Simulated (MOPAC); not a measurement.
**CH3BrOSn (SMILES C[O][Sn][Br]) at PM3**

Aim: the adiabatic ionisation energy of CH3BrOSn at PM3, from 2 runs. 

Program for the calculation: MOPAC 23.2.5.

6 further runs of the same task are left out: 6 set aside as unsound or not needed.

## (1) The molecule

CH3BrOSn has 7 atoms, charge 0, and is taken as a singlet. SMILES: `C[O][Sn][Br]`. All atoms were displaced at random from a relaxed shape. The run starts from this shape.

Bond lengths: C1–O2 1.416 Å, O2–Sn3 1.949 Å, Sn3–Br4 2.568 Å, C1–H5 1.121 Å, C1–H6 1.087 Å, C1–H7 1.078 Å. Angles: C1–O2–Sn3 132.9°, O2–Sn3–Br4 99.8°, O2–C1–H5 109.8°, O2–C1–H6 111.5°, O2–C1–H7 108.8°, H5–C1–H6 107.7°, H5–C1–H7 109.5°, H6–C1–H7 109.6°.

## (2) A structure relaxation at PM3

Input file calc.mop:

```
PM3 CYCLES=300 EF DISP PRECISE GNORM=0.05 GRADIENTS AUX(PRECISION=6) THREADS=1
CH3BrOSn, PM3

C     -0.542702 +1     0.476052 +1     0.555130 +1
O      0.652555 +1     0.844106 +1    -0.109375 +1
Sn     1.856692 +1    -0.116416 +1    -1.302787 +1
Br     0.692897 +1    -2.404868 +1    -1.345974 +1
H     -1.388071 +1     1.120806 +1     0.200898 +1
H     -0.809154 +1    -0.558378 +1     0.352202 +1
H     -0.406970 +1     0.612724 +1     1.615789 +1
```

Started as:

```console
$ mopac calc.mop
```

calc.out:

```text
MOPAC v23.2.5
PM3 CALCULATION RESULTS
[...]
 *  GNORM      - EXIT WHEN GRADIENT NORM DROPS BELOW 0.050
[...]
           Empirical Formula: C H3 O Sn Br  =     7 atoms
      MOLECULAR POINT GROUP   :   Cs
[...]
 CYCLE:     1 TIME:   0.000 TIME LEFT:  2.00D  GRAD.:    65.272 HEAT: -68.78791
[...]
 CYCLE:    30 TIME:   0.000 TIME LEFT:  2.00D  GRAD.:     0.036 HEAT: -71.71171
[...]
     SCF FIELD WAS ACHIEVED
[...]
                              SUM =        -71.71171 KCAL/MOL = FINAL HEAT OF FORMATION
          TOTAL ENERGY            =       -895.39121 EV
          ELECTRONIC ENERGY       =      -2141.14574 EV
          CORE-CORE REPULSION     =       1245.75453 EV
          COSMO AREA              =        134.41 SQUARE ANGSTROMS
          COSMO VOLUME            =        128.64 CUBIC ANGSTROMS
          GRADIENT NORM           =          0.03582          =       0.01354 PER ATOM
          IONIZATION POTENTIAL    =         10.266946 EV
          HOMO LUMO ENERGIES (EV) =        -10.267 -1.656
          NO. OF FILLED LEVELS    =         12
          MOLECULAR WEIGHT        =        229.6281         POINT GROUP:  Cs
[...]
                             CARTESIAN COORDINATES
   1    C       -0.534996063     0.476986100     0.546705903
   2    O        0.624617917     0.793911005    -0.125820743
   3   Sn        1.832859739    -0.158981491    -1.298138152
   4   Br        0.722367188    -2.335594712    -1.342927938
   5    H       -1.332316788     1.142021768     0.196142241
   6    H       -0.819722945    -0.569046856     0.372512481
   7    H       -0.371225214     0.644053156     1.617268862
           Empirical Formula: C H3 O Sn Br  =     7 atoms
      MOLECULAR POINT GROUP   :   Cs
[...]
              NET ATOMIC CHARGES AND DIPOLE CONTRIBUTIONS
  ATOM NO.   TYPE          CHARGE      No. of ELECS.   s-Pop       p-Pop
    1          C           0.144782        3.8552     1.11640     2.73882
    2          O          -0.632225        6.6322     1.80261     4.82961
    3         Sn           1.046252        2.9537     1.85119     1.10256
    4         Br          -0.602183        7.6022     1.83994     5.76224
    5          H           0.014074        0.9859     0.98593
    6          H           0.014992        0.9850     0.98501
    7          H           0.014307        0.9857     0.98569
 DIPOLE           X         Y         Z       TOTAL
 POINT-CHG.     4.678     3.958    -1.726     6.366
 HYBRID        -2.443    -0.282     1.558     2.911
 SUM            2.235     3.676    -0.168     4.305
[...]
 * JOB ENDED NORMALLY *
[...]
```

It took 0.08 s on 1 thread of Arm Neoverse V1, shared host.

The path in brief:

```
step  energy from the first frame kept (eV)  largest force (eV/Å)
   0                                 0.0000                1.6280
   2                                -0.0984                1.2618
   4                                -0.1187                0.4393
   6                                -0.1247                0.1155
   8                                -0.1264                0.0445
  10                                -0.1265                0.0261
  12                                -0.1267                0.0155
  14                                -0.1267                0.0073
  16                                -0.1267                0.0059
  18                                -0.1267                0.0078
  20                                -0.1267                0.0077
  22                                -0.1268                0.0037
  24                                -0.1268                0.0029
  26                                -0.1268                0.0052
  28                                -0.1268                0.0016
  29                                -0.1268                0.0010
```

After the run. Bond lengths: C1–O2 1.377 Å, O2–Sn3 1.934 Å, Sn3–Br4 2.444 Å, C1–H5 1.096 Å, C1–H6 1.098 Å, C1–H7 1.096 Å. Angles: C1–O2–Sn3 135.1°, O2–Sn3–Br4 99.6°, O2–C1–H5 108.5°, O2–C1–H6 111.1°, O2–C1–H7 108.4°, H5–C1–H6 109.8°, H5–C1–H7 109.2°, H6–C1–H7 109.8°.

## (3) The doublet cation: a structure relaxation at PM3

Input file mol.mop:

```
PM3 CYCLES=300 CHARGE=1 DISP DOUBLET GNORM=0.05 UHF THREADS=1 AUX(PRECISION=6)
CH3BrOSn, PM3

C     -0.534996 1     0.476986 1     0.546706 1
O      0.624618 1     0.793911 1    -0.125821 1
Sn     1.832860 1    -0.158981 1    -1.298138 1
Br     0.722367 1    -2.335595 1    -1.342928 1
H     -1.332317 1     1.142022 1     0.196142 1
H     -0.819723 1    -0.569047 1     0.372512 1
H     -0.371225 1     0.644053 1     1.617269 1
```

Started as:

```console
$ mopac mol.mop
```

mol.out:

```text
MOPAC v23.2.5
PM3 CALCULATION RESULTS
[...]
 *  GNORM      - EXIT WHEN GRADIENT NORM DROPS BELOW 0.050
[...]
           Empirical Formula: C H3 O Sn Br  =     7 atoms
      MOLECULAR POINT GROUP   :   Cs
[...]
 CYCLE:     1 TIME:   0.004 TIME LEFT:  2.00D  GRAD.:    71.471 HEAT:  158.3480
[...]
 CYCLE:    95 TIME:   0.000 TIME LEFT:  2.00D  GRAD.:     0.036 HEAT:  146.9373
[...]
     SCF FIELD WAS ACHIEVED
[...]
                              SUM =        146.93729 KCAL/MOL = FINAL HEAT OF FORMATION
          TOTAL ENERGY            =       -885.90969 EV
          ELECTRONIC ENERGY       =      -2174.47104 EV
          CORE-CORE REPULSION     =       1288.56135 EV
          COSMO AREA              =        134.89 SQUARE ANGSTROMS
          COSMO VOLUME            =        128.79 CUBIC ANGSTROMS
          GRADIENT NORM           =          0.03647          =       0.01378 PER ATOM
          IONIZATION POTENTIAL    =         15.791571 EV
          ALPHA SOMO LUMO (EV)    =        -15.792 -6.444
          BETA  SOMO LUMO (EV)    =        -15.806 -7.814
          NO. OF ALPHA ELECTRONS  =         12
          NO. OF BETA  ELECTRONS  =         11
          MOLECULAR WEIGHT        =        229.6281         POINT GROUP:  Cs
[...]
                             CARTESIAN COORDINATES
   1    C       -0.600359446     0.457494518     0.584242311
   2    O        0.464902125     0.392850409    -0.169897555
   3   Sn        1.991864439    -0.155855209    -1.412728196
   4   Br        0.651307254    -2.136265935    -1.210609252
   5    H       -1.383172444     1.109701269     0.171326727
   6    H       -1.003507488    -0.608843899     0.473527908
   7    H       -0.367371046     0.572662831     1.652460619
           Empirical Formula: C H3 O Sn Br  =     7 atoms
      MOLECULAR POINT GROUP   :   Cs
[...]
              NET ATOMIC CHARGES AND DIPOLE CONTRIBUTIONS
  ATOM NO.   TYPE          CHARGE      No. of ELECS.   s-Pop       p-Pop
    1          C           0.171523        3.8285     1.13499     2.69349
    2          O          -0.345823        6.3458     1.79695     4.54887
    3         Sn           1.335869        2.6641     1.93440     0.72973
    4         Br          -0.545441        7.5454     1.83346     5.71198
    5          H           0.096210        0.9038     0.90379
    6          H           0.191552        0.8084     0.80845
    7          H           0.096110        0.9039     0.90389
 DIPOLE           X         Y         Z       TOTAL
 POINT-CHG.     2.095     8.226     1.541     8.628
 HYBRID        -1.456    -0.750     0.725     1.791
 SUM            0.639     7.476     2.266     7.838
[...]
                    (S**2)  =    0.758662
[...]
 * JOB ENDED NORMALLY *
[...]
```

It took 0.22 s on 1 thread of Arm Neoverse V1, shared host.

The path in brief:

```
step  energy from the first frame kept (eV)  largest force (eV/Å)
   0                                 0.0000                2.2092
   4                                -0.2459                0.5452
   8                                -0.3063                0.3486
  12                                -0.3462                0.2008
  16                                -0.3646                0.0987
  20                                -0.3729                0.0489
  24                                -0.3795                0.1247
  28                                -0.3866                0.0935
  32                                -0.3951                0.0601
  36                                -0.4082                0.1066
  40                                -0.4360                0.1144
  44                                -0.4719                0.0993
  48                                -0.4827                0.2588
  52                                -0.4886                0.2685
  56                                -0.4925                0.1235
  60                                -0.4936                0.0376
  64                                -0.4942                0.0186
  68                                -0.4944                0.0287
  72                                -0.4948                0.0142
  76                                -0.4948                0.0055
  80                                -0.4948                0.0017
  84                                -0.4948                0.0017
  88                                -0.4948                0.0142
  92                                -0.4948                0.0034
  94                                -0.4948                0.0008
```

After the run. Bond lengths: C1–O2 1.307 Å, O2–Sn3 2.044 Å, Sn3–Br4 2.400 Å, C1–H5 1.099 Å, C1–H6 1.145 Å, C1–H7 1.099 Å. Angles: C1–O2–Sn3 166.7°, O2–Sn3–Br4 75.7°, O2–C1–H5 113.1°, O2–C1–H6 100.7°, O2–C1–H7 113.2°, H5–C1–H6 105.4°, H5–C1–H7 117.0°, H6–C1–H7 105.4°.

## (4) Outcome

At PM3:

```
                                                               quantity           value
                                    run 1, PM3: total energy at the end    -32.90502 Eh
                                              run 1, PM3: dipole moment          4.31 D
                                                run 1, PM3: HOMO energy       -10.27 eV
                                                run 1, PM3: LUMO energy        -1.66 eV
                                              run 1, PM3: HOMO–LUMO gap         8.61 eV
                                          run 1, PM3: heat of formation  -71.7 kcal/mol
                                doublet cation: total energy at the end    -32.55658 Eh
                             doublet cation: HOMO energy (over α and β)       -15.79 eV
                             doublet cation: LUMO energy (over α and β)        -7.81 eV
                                      doublet cation: heat of formation  146.9 kcal/mol
                                                   doublet cation: ⟨S²⟩           0.759
adiabatic ionisation energy (to the doublet cation, no zero-point term)        9.482 eV
```

The adiabatic ionisation energy (to the doublet cation, no zero-point term) is 9.48 eV (915 kJ/mol). The optimisation (run 1, PM3) took 29 steps and changed the energy by -0.127 eV. The optimisation (doublet cation) took 94 steps and changed the energy by -0.495 eV.
